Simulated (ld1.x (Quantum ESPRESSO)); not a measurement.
# Cu: generating and testing a PAW potential

Do these settings give a usable potential? It is generated, then checked for transferability, scattering, ghosts and hardness.

Method: ld1.x (Quantum ESPRESSO) 7.5, LDA (PW92), scalar-relativistic.

## (1) Settings

The settings as typed:

| Quantity | Value |
| --- | --- |
| element | copper (Cu, Z = 29) |
| type | PAW |
| frozen core | [Ne] |
| valence charge | 19 |
| reference configuration | 3s2 3p6 3d10 4s1 4p0 |
| partial waves | 3s (bound): rcut 0.95, rcutus 1.00 bohr; 4s (bound): rcut 0.95, rcutus 1.00 bohr; 3p (bound): rcut 1.05, rcutus 1.30 bohr; 4p (bound, empty): rcut 1.05, rcutus 1.30 bohr; 3d (bound): rcut 0.75, rcutus 1.05 bohr; 3d channel at 0.15 Ry: rcut 0.75, rcutus 1.05 bohr |
| local potential | all-electron potential smoothed inside 0.85 bohr (lloc = -2) |
| core correction | Bessel-smoothed model core, default radius (core density twice the valence density) |
| augmentation charge | BESSEL, radius 0.65 bohr |

The nodes and maxima of the atom's own shells, from an earlier all-electron run, set the scale for the radii.

All-electron outer shells of the reference configuration (LDA (PW92), scalar-relativistic, ld1.x):

```csv
shell,level (eV),outermost node (bohr),outermost maximum (bohr)
2s,-1060.39,0.07,0.20
2p,-916.43,–,0.16
3s,-114.15,0.29,0.61
3p,-72.03,0.26,0.62
3d,-5.32,–,0.60
4s,-4.86,0.89,2.24
4p,-0.78,0.98,3.52
```

## (2) The generation run

Contents of Cu.in:

```
 &input
   title='Cu', zed=29., rel=1, dft='PW', iswitch=3,
   config='[Ar] 3d10 4s1 4p0',
   nld=3, rlderiv=1.40, eminld=-10.0, emaxld=5.0, deld=0.04
 /
 &inputp
   pseudotype=3, lpaw=.true., tm=.true., lloc=-2, rcloc=0.85,
   nlcc=.true., new_core_ps=.true.,
   which_augfun='BESSEL', rmatch_augfun=0.65,
   file_pseudopw='Cu.UPF', file_wfcaegen='ae.wfc', file_wfcncgen='nc.wfc', file_beta='beta', file_chi='chi', file_wfcusgen='us.wfc'
 /
6
3S  1  0   2.00   0.00  0.95  1.00  0.0
4S  2  0   1.00   0.00  0.95  1.00  0.0
3P  2  1   6.00   0.00  1.05  1.30  0.0
4P  3  1   0.00   0.00  1.05  1.30  0.0
3D  3  2  10.00   0.00  0.75  1.05  0.0
3D  3  2   0.00   0.15  0.75  1.05  0.0
 &test
   configts(1)='3s2 3p6 3d10 4s1 4p0'
 /
```

Started as:

```
$ ld1.x < Cu.in > Cu.out
```

The output, Cu.out (without the banner and most projector matrices):

```text
     Program LD1 v.7.5
     --------------------------- All-electron run ----------------------------

     Cu
     scalar relativistic calculation

     atomic number is 29.00
     dft =PW   lsd =0 sic =0 latt =0  beta=0.20 tr2=1.0E-14
     Exchange-correlation= PW
                           (   1   4   0   0   0   0   0)
     mesh =1199 r(mesh) = 100.25372 a.u. xmin = -7.00 dx = 0.01250
     1 Ry =  13.60569312 eV, c = 137.03599908

     n l     nl                  e(Ry)          e(Ha)          e(eV)
     1 0     1S 1( 2.00)      -649.2397      -324.6199     -8833.3565
     2 0     2S 1( 2.00)       -77.9374       -38.9687     -1060.3921
     2 1     2P 1( 6.00)       -67.3560       -33.6780      -916.4252
     3 0     3S 1( 2.00)        -8.3899        -4.1949      -114.1499
     3 1     3P 1( 6.00)        -5.2942        -2.6471       -72.0317
     3 2     3D 1(10.00)        -0.3913        -0.1957        -5.3240
     4 0     4S 1( 1.00)        -0.3571        -0.1785        -4.8581
     4 1     4P 1( 0.00)        -0.0574        -0.0287        -0.7816

     final scf error:  2.2E-16 reached in  23 iterations

     Etot =   -3304.526658 Ry,   -1652.263329 Ha,  -44960.375630 eV

     Ekin =    3352.277485 Ry,    1676.138742 Ha,   45610.058723 eV
     Encl =   -7962.292048 Ry,   -3981.146024 Ha, -108332.502157 eV
     Eh   =    1435.291357 Ry,     717.645679 Ha,   19528.133752 eV
     Exc  =    -129.803453 Ry,     -64.901727 Ha,   -1766.065949 eV

     normalization and overlap integrals

     s(1S/1S) =  1.000000  <r> =   0.0522  <r2> =    0.0037  r(max) =   0.0341
     s(2S/2S) =  1.000000  <r> =   0.2357  <r2> =    0.0655  r(max) =   0.1960
     s(2P/2P) =  1.000000  <r> =   0.2066  <r2> =    0.0524  r(max) =   0.1585
     s(3S/3S) =  1.000000  <r> =   0.7133  <r2> =    0.5890  r(max) =   0.6112
     s(3P/3P) =  1.000000  <r> =   0.7502  <r2> =    0.6671  r(max) =   0.6189
     s(3D/3D) =  1.000000  <r> =   1.0469  <r2> =    1.5705  r(max) =   0.5961
     s(4S/4S) =  1.000000  <r> =   2.8944  <r2> =    9.8876  r(max) =   2.2428
     s(4P/4P) =  1.000000  <r> =   4.8673  <r2> =   29.4081  r(max) =   3.5173

     ------------------------ End of All-electron run ------------------------

     --------------------- Generating PAW atomic setup --------------------

      Generating local potential from pseudized AE potential:
      Matching radius rcloc =   0.8500
      Enforcing V''(0)=0 (lloc=-2)

      Local pseudo, rcloc= 0.846 Estimated cut-off energy=    44.14 Ry

      Computing core charge for nlcc:

       r > 0.33 : true rho core
      Core charge pseudized with two Bessel functions
      Integrated core pseudo-charge :   7.53
      Wfc-us  3S rcutus= 1.008  Estimated cut-off energy=    51.15 Ry
      Wfc-us  4S rcutus= 1.008  Estimated cut-off energy=    96.07 Ry
      Wfc-us  3P rcutus= 1.294  Estimated cut-off energy=    50.55 Ry
      Wfc-us  4P rcutus= 1.294  Estimated cut-off energy=    94.92 Ry
      Wfc-us  3D rcutus= 1.059  Estimated cut-off energy=   101.93 Ry
      Wfc-us  3D rcutus= 1.059  Estimated cut-off energy=   104.66 Ry

     Required augmentation: BESSEL   radius:    0.650000
     Suggested rho cutoff for augmentation: 234.53 Ry

     Estimated PAW energy = -481.384458 Ryd

     The PAW screened D coefficients
     9.19093     2.24426     0.00000     0.00000     0.00000     0.00000
     2.24426     0.51663     0.00000     0.00000     0.00000     0.00000
     0.00000     0.00000    -2.78664     0.17305     0.00000     0.00000
     0.00000     0.00000     0.17305    -0.07551     0.00000     0.00000
     0.00000     0.00000     0.00000     0.00000    -2.21414    -1.39213
     0.00000     0.00000     0.00000     0.00000    -1.39213    -0.87287

     The PAW descreened D coefficients (US)
    -0.91043    -0.52621     0.00000     0.00000     0.00000     0.00000
    -0.52621    -0.24273     0.00000     0.00000     0.00000     0.00000
     0.00000     0.00000     8.23316    -0.97841     0.00000     0.00000
     0.00000     0.00000    -0.97841    -0.83825     0.00000     0.00000
     0.00000     0.00000     0.00000     0.00000     4.66640     3.12926
     0.00000     0.00000     0.00000     0.00000     3.12926     2.09733

     ------------------- End of pseudopotential generation -------------------

     [... the all-electron block is printed once more ...]


     Computing logarithmic derivative in   1.40351
     Computing logarithmic derivative in   1.40351
     Computing the partial wave expansion
     R is outside the sphere for l=    0 j= 0.00
     R is outside the sphere for l=    0 j= 0.00
     R is outside the sphere for l=    1 j= 0.00
     R is outside the sphere for l=    1 j= 0.00
     R is outside the sphere for l=    2 j= 0.00
     R is outside the sphere for l=    2 j= 0.00

     ---------------------- Testing the pseudopotential ----------------------

     Cu
     scalar relativistic calculation

     atomic number is 29.00   valence charge is 19.00
     dft = SLA  PW   NOGX NOGC   lsd =0 sic =0 latt =0  beta=0.20 tr2=1.0E-14
     mesh =1199 r(mesh) = 100.25372 xmin = -7.00 dx = 0.01250

     n l     nl             e AE (Ry)        e PS (Ry)    De AE-PS (Ry)
     1 0     3S   1( 2.00)       -8.38986       -8.38989        0.00003
     2 1     3P   1( 6.00)       -5.29423       -5.29427        0.00004
     3 2     3D   1(10.00)       -0.39130       -0.39135        0.00004
     2 0     4S   1( 1.00)       -0.35707       -0.35708        0.00001
     3 1     4P   1( 0.00)       -0.05745       -0.05748        0.00003

     eps = 5.8E-15  iter =  6

     Etot =   -3304.526658 Ry,   -1652.263329 Ha,  -44960.375630 eV
     Etotps =  -481.384472 Ry,    -240.692236 Ha,   -6549.569396 eV

     Ekin =     439.482603 Ry,     219.741302 Ha,    5979.465431 eV
     Encl =   -1144.301491 Ry,    -572.150745 Ha,  -15569.014921 eV
     Ehrt =     353.237854 Ry,     176.618927 Ha,    4806.045846 eV
     Ecxc =    -129.803439 Ry,     -64.901719 Ha,   -1766.065752 eV
     (Ecc =     -43.075660 Ry,     -21.537830 Ha,    -586.074207 eV)

     ---------------------- End of pseudopotential test ----------------------
```

Wall time 1.7 s (1 thread of Neoverse-V2, shared host). (Generation and the later configuration tests together.)

Partial waves on a coarse radial grid (AE all-electron, PS pseudo):

```
r (bohr)   3d AE   3d PS    4p AE    4p PS
   0.065  0.0382  0.0025  -0.0566   0.0108
   0.130  0.1788  0.0190  -0.0815   0.0416
   0.195  0.3710  0.0606  -0.0504   0.0877
   0.260  0.5606  0.1331   0.0048   0.1419
   0.325  0.7188  0.2353   0.0596   0.1963
   0.390  0.8357  0.3598   0.1019   0.2428
   0.455  0.9123  0.4946   0.1281   0.2750
   0.520  0.9546  0.6249   0.1391   0.2887
   0.585  0.9698  0.7370   0.1372   0.2826
   0.650  0.9653  0.8205   0.1255   0.2583
   0.715  0.9469  0.8702   0.1068   0.2195
   0.780  0.9193  0.8870   0.0834   0.1713
   0.845  0.8860  0.8769   0.0570   0.1193
   0.910  0.8495  0.8487   0.0289   0.0682
   0.975  0.8114  0.8118   0.0001   0.0215
   1.040  0.7731  0.7731  -0.0287  -0.0192
   1.105  0.7352  0.7352  -0.0571  -0.0540
   1.170  0.6983  0.6983  -0.0846  -0.0841
   1.235  0.6628  0.6628  -0.1112  -0.1112
   1.300  0.6287  0.6287  -0.1366  -0.1366
   1.365  0.5963  0.5963  -0.1609  -0.1609
   1.430  0.5655  0.5655  -0.1839  -0.1839
   1.495  0.5363  0.5363  -0.2056  -0.2056
   1.560  0.5087  0.5087  -0.2261  -0.2261
   1.625  0.4827  0.4827  -0.2454  -0.2454
   1.690  0.4581  0.4581  -0.2635  -0.2635
```

[end of part 1 of 2]
